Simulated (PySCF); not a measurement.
# C₄H₁₀AsB: geometry, NMR shifts, spin-spin couplings, electronic excitations and core binding energies, part 2 of 2

PySCF 2.14.0. Atoms count from 0. Earlier steps stand in the parts before.

## 5. Ultraviolet spectrum: PBE0/def2-SVPD

Job settings and geometry (Å):

```
{"job": {"kind": "uv", "xc": "PBE0", "basis": "def2-SVPD", "ip": true}, "charge": 0, "multiplicity": 1}
C      2.639057    -0.737657     0.654130
C      1.558535     0.190874     0.389546
C      0.651778     0.983022     0.169450
B     -0.454349     1.980853    -0.098232
C     -1.975361     1.652651     0.065654
As    -0.577590    -2.380851    -0.741576
H      2.285861    -1.780468     0.633590
H      3.069876    -0.539857     1.648769
H      3.447444    -0.628041    -0.085663
H     -0.131565     3.082836    -0.491841
H     -2.520246     2.492567     0.526453
H     -2.392725     1.566827    -0.956677
H     -2.200315     0.720027     0.600412
H     -1.637156    -3.406129    -1.140358
H     -1.133087    -1.337300    -1.700403
H     -1.420478    -1.864600     0.416530
```

Level: TDDFT PBE0/def2-SVPD, vertical, gas phase, core orbitals frozen in the response.

The log of the run:

```text
coarse grid: 57952 points
cycle   1  E = -2418.1383450341  dE = -5.963e-01  |g| = 4.319e-01  |ddm| = 1.018e+01
cycle   2  E = -2418.1111884533  dE =  2.716e-02  |g| = 5.300e-01  |ddm| = 1.757e+00
cycle   3  E = -2418.1765691607  dE = -6.538e-02  |g| = 1.984e-01  |ddm| = 1.106e+00
cycle   4  E = -2418.1868633196  dE = -1.029e-02  |g| = 2.951e-02  |ddm| = 3.087e-01
cycle   5  E = -2418.1870940780  dE = -2.308e-04  |g| = 7.310e-03  |ddm| = 5.946e-02
cycle   6  E = -2418.1871070199  dE = -1.294e-05  |g| = 1.395e-03  |ddm| = 2.172e-02
cycle   7  E = -2418.1871075528  dE = -5.329e-07  |g| = 2.852e-04  |ddm| = 4.386e-03
final grid: 122840 points
cycle   8  E = -2418.1871354448  dE = -5.952e-08  |g| = 3.802e-04  |ddm| = 1.027e-02
cycle   9  E = -2418.1871353553  dE =  8.950e-08  |g| = 6.859e-04  |ddm| = 1.449e-03
cycle  10  E = -2418.1871354814  dE = -1.261e-07  |g| = 1.474e-04  |ddm| = 1.001e-03
cycle  11  E = -2418.1871354868  dE = -5.454e-09  |g| = 8.843e-06  |ddm| = 3.009e-04
cycle  12  E = -2418.1871354868  dE = -1.910e-11  |g| = 4.227e-06  |ddm| = 2.498e-05
converged SCF energy = -2418.1871354868

Static polarisability (au): isotropic 101.153, principal 76.964 96.402 130.094

Singlet excitations
state   eV       nm        f      main configurations
  1   3.9792    311.6   0.00044   H->L 0.98
  2   5.1755    239.6   0.02008   H-1->L 0.97
  3   5.4324    228.2   0.10015   H-2->L 0.84
  4   6.1482    201.7   0.00215   H-3->L 0.96
  5   6.6334    186.9   0.05881   H->L+1 0.89
  6   6.7128    184.7   0.04985   H-1->L+1 0.80, H-4->L 0.10
  7   6.7421    183.9   0.01500   H-4->L 0.70, H-1->L+1 0.11, H-5->L 0.09
  8   6.9562    178.2   0.01962   H->L+2 0.78, H-1->L+2 0.13
  9   7.0063    177.0   0.02127   H-2->L+1 0.29, H-2->L+4 0.20, H->L+3 0.17
 10   7.0152    176.7   0.07506   H->L+3 0.67

Triplet excitations (Tamm-Dancoff, eV): 3.6481 3.9274 5.1584 5.3877
Vertical ionisation energy (delta-SCF) = 9.1378 eV
Vertical electron affinity (delta-SCF) = -0.0401 eV
```

Run time: 2.9 min. Hardware: 1 thread, shared host.

Frontier orbitals and where they lie:

```
orbital     eV                         atoms
 HOMO−3  -9.51     B3 28 %, H9 21 %, C4 20 %
 HOMO−2  -8.08      C2 39 %, C1 33 %, B3 8 %
 HOMO−1  -7.68    As5 64 %, H15 9 %, H13 9 %
   HOMO  -7.36      C1 35 %, C2 31 %, B3 8 %
   LUMO  -1.63     B3 36 %, C1 18 %, C2 18 %
 LUMO+1   0.21   As5 31 %, B3 13 %, H14 10 %
 LUMO+2   0.55  As5 59 %, H15 18 %, H14 10 %
```

With each of the 10 states as a Gaussian band of 0.4 eV half-width at 1/e, the curve within the window shown has maxima at 229 nm (ε 4,600), 181 nm (ε 8,200) L/(mol cm). Beyond the last state computed it falls off for lack of states. The curve at chosen wavelengths:

| nm | ε (L/mol/cm) |
| --- | --- |
| 169 | 2978 |
| 177 | 7458 |
| 185 | 7444 |
| 193 | 3747 |
| 201 | 1218 |
| 208 | 1056 |
| 216 | 2527 |
| 224 | 4244 |
| 232 | 4510 |
| 240 | 3323 |
| 248 | 1845 |
| 256 | 825 |
| 264 | 311 |
| 271 | 120 |
| 279 | 40 |
| 287 | 18 |
| 295 | 16 |
| 303 | 17 |
| 311 | 18 |
| 319 | 17 |
| 327 | 14 |
| 334 | 11 |
| 342 | 8 |
| 350 | 5 |
| 358 | 3 |
| 366 | 2 |

Further results of this job:

```
           property  computed
  dipole moment (D)      1.25
polarisability (Å³)     14.99
 HOMO–LUMO gap (eV)      5.73
      −ε(HOMO) (eV)      7.36
```

## 6. NMR shieldings: KT2/pcSseg-1

Same as in step 5 but for these lines:

```diff
@@ -1,2 +1,2 @@
-{"job": {"kind": "uv", "xc": "PBE0", "basis": "def2-SVPD", "ip": true}, "charge": 0, "multiplicity": 1}
+{"job": {"kind": "nmr", "xc": "KT2", "basis": "pcSseg-1", "pop": false}, "charge": 0, "multiplicity": 1}
 C      2.639057    -0.737657     0.654130
```

Method: GIAO KT2/pcSseg-1 NMR shielding, non-relativistic, gas phase.

The log of the run:

```text
coarse grid: 57952 points
cycle   1  E = -2430.9860587991  dE = -6.587e-01  |g| = 6.763e-01  |ddm| = 3.660e+00
cycle   2  E = -2430.8689372969  dE =  1.171e-01  |g| = 8.433e-01  |ddm| = 1.487e+00
cycle   3  E = -2431.0150919814  dE = -1.462e-01  |g| = 4.609e-01  |ddm| = 1.174e+00
cycle   4  E = -2431.0712186845  dE = -5.613e-02  |g| = 1.371e-01  |ddm| = 4.363e-01
cycle   5  E = -2431.0764717004  dE = -5.253e-03  |g| = 1.954e-02  |ddm| = 1.486e-01
cycle   6  E = -2431.0765558461  dE = -8.415e-05  |g| = 5.656e-03  |ddm| = 2.452e-02
cycle   7  E = -2431.0765647415  dE = -8.895e-06  |g| = 1.228e-03  |ddm| = 6.083e-03
final grid: 122840 points
cycle   8  E = -2431.0766119403  dE =  6.495e-07  |g| = 1.991e-03  |ddm| = 3.085e-03
cycle   9  E = -2431.0766057084  dE =  6.232e-06  |g| = 5.108e-03  |ddm| = 5.144e-03
cycle  10  E = -2431.0766125945  dE = -6.886e-06  |g| = 1.210e-03  |ddm| = 4.333e-03
cycle  11  E = -2431.0766129772  dE = -3.827e-07  |g| = 8.643e-05  |ddm| = 9.654e-04
cycle  12  E = -2431.0766129789  dE = -1.710e-09  |g| = 1.796e-05  |ddm| = 1.227e-04
cycle  13  E = -2431.0766129790  dE = -1.010e-10  |g| = 1.665e-06  |ddm| = 2.524e-05
converged SCF energy = -2431.0766129790

GIAO shielding tensors (ppm)
atom      isotropic    diamagn.    paramagn.     s11        s22        s33       span
  0 C      173.088     254.729     -81.642    163.884    168.506    186.872     22.988
  1 C       46.633     270.966    -224.333     -9.858     19.660    130.096    139.954
  2 C       83.729     258.591    -174.862     -1.902      3.145    249.945    251.847
  3 B       37.640     197.637    -159.997    -34.265     20.940    126.244    160.509
  4 C      165.657     254.582     -88.925    135.081    175.847    186.042     50.961
  5 As    1897.939    2882.770    -984.831   1811.115   1929.920   1952.782    141.667
  6 H       28.446      31.709      -3.264     22.658     29.075     33.604     10.946
  7 H       28.781      26.472       2.310     24.614     26.550     35.180     10.567
  8 H       28.778      26.722       2.056     24.603     26.579     35.152     10.549
  9 H       24.672      29.533      -4.861     22.639     25.181     26.195      3.556
 10 H       29.815      28.305       1.510     26.385     27.663     35.397      9.012
 11 H       30.529      30.580      -0.051     26.372     30.098     35.118      8.747
 12 H       30.018      34.335      -4.317     26.191     30.225     33.639      7.448
 13 H       28.829      28.957      -0.128     22.118     22.911     41.457     19.339
 14 H       28.860      31.872      -3.012     21.629     25.243     39.708     18.079
 15 H       28.568      31.772      -3.203     21.771     24.715     39.220     17.448
```

Run time: 30 s. Hardware: 1 thread, shared host.

This run: δ C1 136.6, C2 99.5, C4 17.6, C0 10.1, H9 6.51, H6 2.73 ppm.

## 7. Core-electron binding energies: SCAN, X2C

Same as in step 6 but for these lines:

```diff
@@ -1,2 +1,2 @@
-{"job": {"kind": "nmr", "xc": "KT2", "basis": "pcSseg-1", "pop": false}, "charge": 0, "multiplicity": 1}
+{"job": {"kind": "xps"}, "charge": 0, "multiplicity": 1}
 C      2.639057    -0.737657     0.654130
```

Method: delta-SCF UKS SCAN, pcX-2 on the ionised atom, pcseg-1 elsewhere, spin-free X2C.

The log of the run:

```text
ground state, core basis on atom 0 (C), 178 functions
  cycle   1  E = -2438.49926289  |g| = 5.34e-01
  cycle   2  E = -2438.42993956  |g| = 7.06e-01
  cycle   3  E = -2438.55522287  |g| = 2.95e-01
  cycle   4  E = -2438.58003315  |g| = 4.11e-02
  cycle   5  E = -2438.58051612  |g| = 1.03e-02
  cycle   6  E = -2438.58054878  |g| = 3.11e-03
  cycle   7  E = -2438.58054821  |g| = 1.01e-03
  cycle   8  E = -2438.58054936  |g| = 3.29e-04
  E(ground) = -2438.48958020 Eh
hole in C 1s of atom 0
  cycle   1  E = -2427.30497689  |g| = 1.50e+00
  cycle   2  E = -2426.22115201  |g| = 1.99e+00
  cycle   3  E = -2427.53697247  |g| = 7.55e-01
  cycle   4  E = -2427.66700185  |g| = 5.97e-01
  cycle   5  E = -2427.86255220  |g| = 7.28e-02
  cycle   6  E = -2427.86444758  |g| = 2.61e-02
  cycle   7  E = -2427.86486113  |g| = 7.39e-03
  cycle   8  E = -2427.86490568  |g| = 3.13e-03
  cycle   9  E = -2427.86492018  |g| = 1.99e-03
  cycle  10  E = -2427.86492851  |g| = 1.42e-03
  cycle  11  E = -2427.86493676  |g| = 1.05e-03
  cycle  12  E = -2427.86494143  |g| = 7.07e-04
  cycle  13  E = -2427.86494588  |g| = 4.00e-04
  E(ion) = -2427.77374283 Eh   <S^2> = 0.7703   hole on atom = 1.000   binding energy = 291.593 eV
ground state, core basis on atom 1 (C), 178 functions
  cycle   1  E = -2438.58466713  |g| = 5.98e-02
  cycle   2  E = -2438.58436362  |g| = 4.10e-02
  cycle   3  E = -2438.58394566  |g| = 5.62e-02
  cycle   4  E = -2438.58474753  |g| = 1.27e-02
  cycle   5  E = -2438.58479359  |g| = 3.42e-04
  cycle   6  E = -2438.58479611  |g| = 1.42e-04
  E(ground) = -2438.49500846 Eh
hole in C 1s of atom 1
  cycle   1  E = -2427.32348284  |g| = 1.51e+00
  cycle   2  E = -2424.69890884  |g| = 2.39e+00
  cycle   3  E = -2427.70097557  |g| = 5.48e-01
  cycle   4  E = -2427.73911153  |g| = 5.90e-01
  cycle   5  E = -2427.88064542  |g| = 2.48e-01
  cycle   6  E = -2427.90997062  |g| = 4.99e-02
  cycle   7  E = -2427.91163386  |g| = 1.65e-02
  cycle   8  E = -2427.91205998  |g| = 1.03e-02
  cycle   9  E = -2427.91231493  |g| = 7.47e-03
  cycle  10  E = -2427.91249002  |g| = 3.66e-03
  cycle  11  E = -2427.91251660  |g| = 1.58e-03
  cycle  12  E = -2427.91251953  |g| = 9.59e-04
  cycle  13  E = -2427.91251895  |g| = 3.92e-04
  E(ion) = -2427.82183045 Eh   <S^2> = 0.8783   hole on atom = 1.000   binding energy = 290.432 eV
ground state, core basis on atom 2 (C), 178 functions
  cycle   1  E = -2438.58408762  |g| = 6.46e-02
  cycle   2  E = -2438.58221237  |g| = 9.00e-02
  cycle   3  E = -2438.58362099  |g| = 5.16e-02
  cycle   4  E = -2438.58434912  |g| = 8.29e-03
  cycle   5  E = -2438.58436983  |g| = 8.19e-04
  cycle   6  E = -2438.58436810  |g| = 2.43e-04
  E(ground) = -2438.49451979 Eh
hole in C 1s of atom 2
  cycle   1  E = -2427.36029395  |g| = 1.51e+00
  cycle   2  E = -2425.11254651  |g| = 2.18e+00
  cycle   3  E = -2427.73501380  |g| = 5.57e-01
  cycle   4  E = -2427.91580468  |g| = 2.18e-01
  cycle   5  E = -2427.92061301  |g| = 2.08e-01
  cycle   6  E = -2427.94022531  |g| = 5.30e-02
  cycle   7  E = -2427.94201223  |g| = 1.36e-02
  cycle   8  E = -2427.94226938  |g| = 6.92e-03
  cycle   9  E = -2427.94241389  |g| = 4.74e-03
  cycle  10  E = -2427.94247389  |g| = 2.29e-03
  cycle  11  E = -2427.94248047  |g| = 8.78e-04
  cycle  12  E = -2427.94248164  |g| = 4.67e-04
  E(ion) = -2427.85173579 Eh   <S^2> = 0.8302   hole on atom = 1.000   binding energy = 289.605 eV
ground state, core basis on atom 3 (B), 178 functions
  cycle   1  E = -2438.57246654  |g| = 5.26e-02
  cycle   2  E = -2438.57084404  |g| = 8.10e-02
  cycle   3  E = -2438.57228944  |g| = 3.98e-02
  cycle   4  E = -2438.57272291  |g| = 6.72e-03
  cycle   5  E = -2438.57273759  |g| = 5.04e-04
  cycle   6  E = -2438.57274057  |g| = 1.70e-04
  E(ground) = -2438.48344822 Eh
hole in B 1s of atom 3
  cycle   1  E = -2430.96156414  |g| = 1.16e+00
  cycle   2  E = -2428.75416076  |g| = 2.00e+00
  cycle   3  E = -2431.07295469  |g| = 6.71e-01
  cycle   4  E = -2431.25470462  |g| = 4.54e-01
  cycle   5  E = -2431.13260034  |g| = 4.56e-01
  cycle   6  E = -2431.37692508  |g| = 9.55e-02
  cycle   7  E = -2431.38654324  |g| = 2.58e-02
  cycle   8  E = -2431.38623899  |g| = 3.62e-02
  cycle   9  E = -2431.38749340  |g| = 1.15e-02
  cycle  10  E = -2431.38441860  |g| = 4.98e-02
  cycle  11  E = -2431.38775885  |g| = 1.06e-02
  cycle  12  E = -2431.38792245  |g| = 3.17e-03
  cycle  13  E = -2431.38792830  |g| = 2.90e-03
  cycle  14  E = -2431.38793644  |g| = 1.77e-03
  cycle  15  E = -2431.38794091  |g| = 6.87e-04
  cycle  16  E = -2431.38794088  |g| = 1.83e-04
  E(ion) = -2431.29921927 Eh   <S^2> = 1.0362   hole on atom = 1.000   binding energy = 195.493 eV
ground state, core basis on atom 4 (C), 178 functions
  cycle   1  E = -2438.57945581  |g| = 5.75e-02
  cycle   2  E = -2438.57931082  |g| = 2.75e-02
  cycle   3  E = -2438.57900731  |g| = 4.23e-02
  cycle   4  E = -2438.57948373  |g| = 1.42e-02
  cycle   5  E = -2438.57953647  |g| = 7.59e-04
  cycle   6  E = -2438.57953549  |g| = 8.34e-05
  E(ground) = -2438.48863033 Eh
hole in C 1s of atom 4
  cycle   1  E = -2427.36061304  |g| = 1.50e+00
  cycle   2  E = -2426.61467116  |g| = 1.79e+00
  cycle   3  E = -2427.73460175  |g| = 5.74e-01
  cycle   4  E = -2427.72072010  |g| = 5.69e-01
  cycle   5  E = -2427.92066850  |g| = 8.39e-02
  cycle   6  E = -2427.92358141  |g| = 4.05e-02
  cycle   7  E = -2427.92454579  |g| = 9.46e-03
  cycle   8  E = -2427.92460122  |g| = 2.71e-03
  cycle   9  E = -2427.92460979  |g| = 1.06e-03
  cycle  10  E = -2427.92461193  |g| = 4.76e-04
  E(ion) = -2427.83288060 Eh   <S^2> = 0.7661   hole on atom = 1.000   binding energy = 289.958 eV
```

Run time: 67 s. Hardware: 1 thread, shared host.

The holes in one table. −ε is the ground-state orbital energy:

```
     hole  stands for          ΔSCF (eV)  −ε (eV)   ⟨S²⟩
C1s on C0          C0             291.59    274.5  0.770
C1s on C1          C1  290.43 (doubtful)    274.1  0.878
C1s on C2          C2             289.60    273.1  0.830
B1s on B3          B3  195.49 (doubtful)    180.2  1.036
C1s on C4          C4             289.96    272.9  0.766
```

Doubtful: the ion did not converge, its hole moved, or its ⟨S²⟩ is well above 0.75.

## 8. Run by run: NMR shifts

Shifts (ppm) of some atoms, chosen among heavy atoms and hydrogens apart, with basis size and wall time:

```
          run     C1     C2    C0    H6    H7    B3  As5  functions  time
PBE0/pcSseg-1  146.1  100.8   8.9  2.60  2.26  68.7   24        176  22 s
 KT2/pcSseg-1  136.6   99.5  10.1  2.73  2.40  62.3   22        176  30 s
```

## 9. Summary of results

This closing draws on all 2 parts.

| quantity | value |
| --- | --- |
| point group | C1 |
| rotational constants (main isotopes) | 1.94, 1.07, 0.71 GHz |
| ¹³C shifts against TMS (PBE0/pcSseg-1) | 146.1, 100.8, 16.9, 8.9 ppm |
| ¹H shifts against TMS (PBE0/pcSseg-1) | 6.62, 2.72, 2.60, 2.46, 2.44, 2.27, 2.26, 1.35, 1.23, 0.62 ppm |
| ¹¹B shifts against BF3·OEt2 (PBE0/pcSseg-1) | 68.7 ppm |
| ⁷⁵As shifts against AsH3 (PBE0/pcSseg-1) | 24 ppm |
| largest coupling of the table (B3LYP/pcSseg-1+pcJ-1) | ¹J(C,C) C1–C2, 157.6 Hz |
| lowest singlet (PBE0/def2-SVPD) | 3.98 eV (312 nm), f = 0.000 |
| brightest single state of those computed | state 3, 5.43 eV, f = 0.100 |
| lowest triplet | 3.65 eV |
| vertical ionisation energy (ΔSCF) | 9.14 eV |
| vertical electron affinity (ΔSCF) | -0.04 eV (unbound: the value hangs on the basis) |
| C1s binding energies, SCAN/pcX-2 (standing for 3 of 4 atoms) | C0 291.59, C4 289.96, C2 289.60 eV |
| range of the shift of C1 | 136.6 to 146.1 ppm |

In words: No frequency check was run at this level, so the end point may be a saddle. The structure rearranged or came apart on optimisation; the results belong to the end geometry, not to the formula as drawn. Shifts at one fixed geometry are not the observed spectrum, which averages over the motion. At PBE0/pcSseg-1: The largest span, 282 ppm, is at C2, where the paramagnetic term is -173 ppm. In the run at B3LYP/pcSseg-1+pcJ-1, the largest coupling of the table is C1–C2, 157.6 Hz, of which the Fermi-contact term gives 152.5 Hz. The lowest singlet, at 3.98 eV, is HOMO→LUMO 0.98 and is dark; of the 10 states computed, the strongest absorption comes from state 3 at 5.43 eV (the last state computed is bright too, and its partners may lie past the list). The lowest triplet lies 0.33 eV below the lowest singlet (triplets in Tamm-Dancoff, singlets in full TDDFT). C0 binds its C1s electron 1.99 eV more tightly than C2. Only 3 of the 4 C atoms are covered by sound results. In ppm, C1 moves most: its shift spreads over 9.6 ppm, from 136.6 (KT2/pcSseg-1) to 146.1 (PBE0/pcSseg-1). Spin-orbit coupling is left out, which matters for shieldings and couplings at and beside the heavy atoms.
